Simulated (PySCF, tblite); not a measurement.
# H₈N₄O₂Zn₂Zr, a small molecule taken as a stand-in for a surface group (zinc oxo dimer): infrared bands, NMR shifts, core binding energies and electronic excitations, part 2 of 2

tblite 0.8.0 and PySCF 2.14.0. Atoms count from 0, parts from 1.

## (6) Excited states and response: PBE0/def2-SVP

The job: settings as JSON, then the geometry in Å.

```
{"job": {"kind": "uv", "xc": "PBE0", "basis": "def2-SVP", "nstates": 6, "ntriplets": 2, "ip": false}, "charge": 0, "multiplicity": 1}
O      2.172322    -1.379368     3.277912
Zn     1.312226    -0.679686     1.924872
O      0.765037     0.983681     1.345223
Zn     0.217835     2.709373     1.033639
N     -0.556057     2.456049    -0.669738
Zr    -0.255833     0.345742    -0.402654
N      0.601337     0.051033    -2.253193
N      0.406561    -1.644452     0.408256
N     -2.229131    -0.217648    -0.582785
H      2.582079    -0.820397     3.935204
H     -1.468029     2.893357    -0.822084
H      0.037770    -0.404001    -2.988201
H      0.898359     0.957122    -2.652055
H      1.057737    -2.146166    -0.199933
H     -0.290742    -2.325918     0.713574
H     -2.415145    -1.175189    -0.920357
H     -2.836327     0.396466    -1.147679
```

Level: TDDFT PBE0/def2-SVP, vertical, gas phase, core orbitals frozen in the response.

The program printed:

```text
coarse grid: 73704 points
cycle   1  E = -3977.1715481205  dE = -5.027e+00  |g| = 2.383e+00  |ddm| = 5.732e+00
cycle   2  E = -3972.8483650908  dE =  4.323e+00  |g| = 4.476e+00  |ddm| = 7.981e+00
cycle   3  E = -3978.0726153434  dE = -5.224e+00  |g| = 1.504e+00  |ddm| = 6.368e+00
cycle   4  E = -3978.5441507062  dE = -4.715e-01  |g| = 4.239e-01  |ddm| = 1.679e+00
cycle   5  E = -3978.5402049593  dE =  3.946e-03  |g| = 4.277e-01  |ddm| = 8.279e-01
cycle   6  E = -3978.5840150492  dE = -4.381e-02  |g| = 9.428e-02  |ddm| = 4.798e-01
cycle   7  E = -3978.5859331978  dE = -1.918e-03  |g| = 3.680e-02  |ddm| = 1.092e-01
cycle   8  E = -3978.5862071960  dE = -2.740e-04  |g| = 9.742e-03  |ddm| = 3.562e-02
cycle   9  E = -3978.5862257242  dE = -1.853e-05  |g| = 3.940e-03  |ddm| = 1.152e-02
cycle  10  E = -3978.5862284465  dE = -2.722e-06  |g| = 1.982e-03  |ddm| = 5.028e-03
final grid: 149840 points
cycle  11  E = -3978.5863058116  dE =  1.618e-06  |g| = 3.365e-03  |ddm| = 4.867e-03
cycle  12  E = -3978.5862999152  dE =  5.896e-06  |g| = 6.061e-03  |ddm| = 8.165e-03
cycle  13  E = -3978.5863083628  dE = -8.448e-06  |g| = 4.384e-04  |ddm| = 5.336e-03
cycle  14  E = -3978.5863083988  dE = -3.608e-08  |g| = 6.555e-05  |ddm| = 3.467e-04
cycle  15  E = -3978.5863083996  dE = -8.095e-10  |g| = 2.609e-05  |ddm| = 7.357e-05
converged SCF energy = -3978.5863083996

Static polarisability (au): isotropic 112.789, principal 85.700 113.494 139.172

Singlet excitations
state   eV       nm        f      main configurations
  1   2.0496    604.9   0.00545   H->L 0.85, H-3->L 0.09
  2   2.9057    426.7   0.00428   H-1->L 0.84, H-2->L 0.11
  3   3.0585    405.4   0.05040   H-3->L 0.45, H-2->L 0.33, H-1->L 0.09
  4   3.1226    397.1   0.00898   H-2->L 0.53, H-3->L 0.39
  5   3.3942    365.3   0.00414   H-4->L 0.92
  6   3.5278    351.4   0.00999   H-5->L 0.88

Triplet excitations (Tamm-Dancoff, eV): 1.7403 2.1803
```

Wall time 78 s (1 thread of Arm Neoverse V2, shared host); peak memory 1.1 GiB.

The orbitals next to the gap, with their largest atomic shares:

```
orbital     eV                       atoms
 HOMO−3  -6.79  N4 26 %, N8 20 %, Zr5 14 %
 HOMO−2  -6.66    O0 58 %, N6 11 %, N8 8 %
 HOMO−1  -6.62   N8 42 %, O0 26 %, Zr5 8 %
   HOMO  -6.20   N4 40 %, N6 34 %, Zr5 8 %
   LUMO  -2.82  Zn3 71 %, N4 13 %, Zr5 7 %
 LUMO+1  -0.16           Zr5 72 %, Zn1 7 %
 LUMO+2   0.05  Zr5 52 %, Zn1 15 %, N6 4 %
```

With each of the 6 states as a Gaussian band of 0.4 eV half-width at 1/e, the curve within the window shown has maxima at 594 nm (ε 230), 401 nm (ε 2,700) L/(mol cm). Beyond the last state computed it falls off for lack of states. The curve at chosen wavelengths:

nm, ε (L/mol/cm) and a bar:
```
      324        350 ####
      345        961 ###########
      366       1834 ####################
      388       2601 #############################
      409       2696 ##############################
      430       2181 ########################
      451       1458 ################
      473        835 #########
      494        472 #####
      515        296 ###
      536        232 ##
      558        221 ##
      579        225 ##
      600        227 ##
      621        220 ##
      643        203 ##
      664        180 ##
      685        154 #
      706        129 #
      728        104 #
      749         84 #
      770         66 
      791         52 
      813         40 
      834         30 
      855         23
```

Ground-state properties from the same run:

```
           property  computed
  dipole moment (D)      4.00
polarisability (Å³)     16.71
 HOMO–LUMO gap (eV)      3.37
      −ε(HOMO) (eV)      6.20
```

## (7) TDDFT and polarisability: PBE0/def2-SVP+6-31+G*

The job, as its differences from that of step 6:

```diff
@@ -1,2 +1,2 @@
-{"job": {"kind": "uv", "xc": "PBE0", "basis": "def2-SVP", "nstates": 6, "ntriplets": 2, "ip": false}, "charge": 0, "multiplicity": 1}
+{"job": {"kind": "uv", "xc": "PBE0", "basis": {"default": "6-31+G*", "Zn": "def2-SVP", "Zr": "def2-SVP"}, "nstates": 3, "ntriplets": 2, "tda": false}, "charge": 0, "multiplicity": 1}
 O      2.172322    -1.379368     3.277912
```

Level: TDDFT PBE0/6-31+G* Zn:def2-SVP Zr:def2-SVP, vertical, gas phase, core orbitals frozen in the response.

The program printed:

```text
coarse grid: 73704 points
cycle   1  E = -3977.3611102865  dE = -4.930e+00  |g| = 2.467e+00  |ddm| = 5.947e+00
cycle   2  E = -3971.7564997395  dE =  5.605e+00  |g| = 4.944e+00  |ddm| = 1.566e+01
cycle   3  E = -3978.4197859399  dE = -6.663e+00  |g| = 1.430e+00  |ddm| = 1.458e+01
cycle   4  E = -3978.8229920743  dE = -4.032e-01  |g| = 5.271e-01  |ddm| = 1.838e+00
cycle   5  E = -3978.8651229479  dE = -4.213e-02  |g| = 2.414e-01  |ddm| = 6.560e-01
cycle   6  E = -3978.8758782905  dE = -1.076e-02  |g| = 1.174e-01  |ddm| = 3.487e-01
cycle   7  E = -3978.8789223937  dE = -3.044e-03  |g| = 3.841e-02  |ddm| = 1.260e-01
cycle   8  E = -3978.8792106585  dE = -2.883e-04  |g| = 1.326e-02  |ddm| = 4.226e-02
cycle   9  E = -3978.8792488612  dE = -3.820e-05  |g| = 4.173e-03  |ddm| = 1.623e-02
cycle  10  E = -3978.8792516113  dE = -2.750e-06  |g| = 2.408e-03  |ddm| = 6.229e-03
final grid: 149840 points
cycle  11  E = -3978.8792824688  dE =  2.705e-06  |g| = 4.233e-03  |ddm| = 7.252e-03
cycle  12  E = -3978.8792721780  dE =  1.029e-05  |g| = 7.897e-03  |ddm| = 1.142e-02
cycle  13  E = -3978.8792865527  dE = -1.437e-05  |g| = 6.384e-04  |ddm| = 7.423e-03
cycle  14  E = -3978.8792866360  dE = -8.336e-08  |g| = 6.392e-05  |ddm| = 5.330e-04
cycle  15  E = -3978.8792866368  dE = -8.031e-10  |g| = 2.147e-05  |ddm| = 7.200e-05
converged SCF energy = -3978.8792866368

Static polarisability (au): isotropic 127.336, principal 103.098 130.387 148.523

Singlet excitations
state   eV       nm        f      main configurations
  1   2.0908    593.0   0.00580   H->L 0.84, H-2->L 0.11
  2   2.9072    426.5   0.00550   H-1->L 0.93
  3   3.0525    406.2   0.05669   H-2->L 0.84, H->L 0.10

Triplet excitations (Tamm-Dancoff, eV): 1.7945 2.2116
```

It took 72 s on 1 thread of Arm Neoverse V2, shared host; peak memory 1.1 GiB.

In short: HOMO -6.45 eV, LUMO -3.07 eV; lowest singlet 2.09 eV.

## (8) Side by side: electronic excitations

Excitations and ground-state properties, with basis size and wall time:

```
                  run  lowest singlet (eV)  brightest (eV)      f  gap (eV)  α (Å³)  μ (D)  functions  time
        PBE0/def2-SVP                 2.05            3.06  0.050      3.37   16.71   4.00        217  78 s
PBE0/def2-SVP+6-31+G*                 2.09            3.05  0.057      3.38   18.87   4.21        217  72 s
```

## (9) Outcome

The summary covers parts 1 to 2.

```
                                                    quantity                                                value
                   strongest single infrared mode (GFN2-xTB)                                             411 cm⁻¹
              1H shifts against TMS (PBE0/def2-SVP+pcSseg-1)  7.17, 4.46, 4.23, 3.61, 3.57, 1.23, 0.55, -0.67 ppm
             17O shifts against H2O (PBE0/def2-SVP+pcSseg-1)                                     251.2, -40.5 ppm
             15N shifts against NH3 (PBE0/def2-SVP+pcSseg-1)                        247.2, 132.7, 127.7, 28.5 ppm
                   shieldings of Zn (PBE0/def2-SVP+pcSseg-1)                           Zn1 1440.9, Zn3 1752.4 ppm
                            O1s binding energies, SCAN/pcX-2                              O0 536.22, O2 536.06 eV
N1s binding energies, SCAN/pcX-2 (standing for 1 of 4 atoms)                                         N4 402.35 eV
                              lowest singlet (PBE0/def2-SVP)                          2.05 eV (605 nm), f = 0.005
                    brightest single state of those computed                          state 3, 3.06 eV, f = 0.050
                                              lowest triplet                                              1.74 eV
                                 range of the lowest singlet                                      2.05 to 2.09 eV
```

What this shows: On relaxing, metal atoms bound new neighbours (Zn1–N7, O2–Zr5). No mode is imaginary at GFN2-xTB; the softest lies at 23 cm⁻¹. At PBE0/def2-SVP+pcSseg-1: The largest span, 952 ppm, is at Zn3, where the paramagnetic term is -777 ppm. The O1s levels kept as sound span 0.16 eV, from O2 (oxygen bonded to 2 Zn, Zr) up to O0 (oxygen bonded to Zn, H). The first singlet state (HOMO→LUMO 0.85, HOMO−3→LUMO 0.09) lies at 2.05 eV and is weak; of the 6 states computed, the strongest absorption comes from state 3 at 3.06 eV. State 3 absorbs in the visible (405 nm). The lowest triplet lies 0.31 eV below the lowest singlet (triplets in Tamm-Dancoff, singlets in full TDDFT). The lowest singlet runs from 2.05 eV (PBE0/def2-SVP) to 2.09 eV (PBE0/def2-SVP+6-31+G*), while the orbital gap spans 3.37 to 3.38 eV. The lowest state need not be the same one in every run. The runs solved for a few states only, so the brightest column depends on that window. Tight-binding geometries are rough for metal atoms; that holds for every run here that uses one unrelaxed. Spin-orbit coupling is left out, which matters for shieldings and couplings at and beside the heavy atoms. A capped cluster stands for the solid here, so long-range fields and strain are missing, and bands or shifts of the capping hydrogens have no counterpart in it.
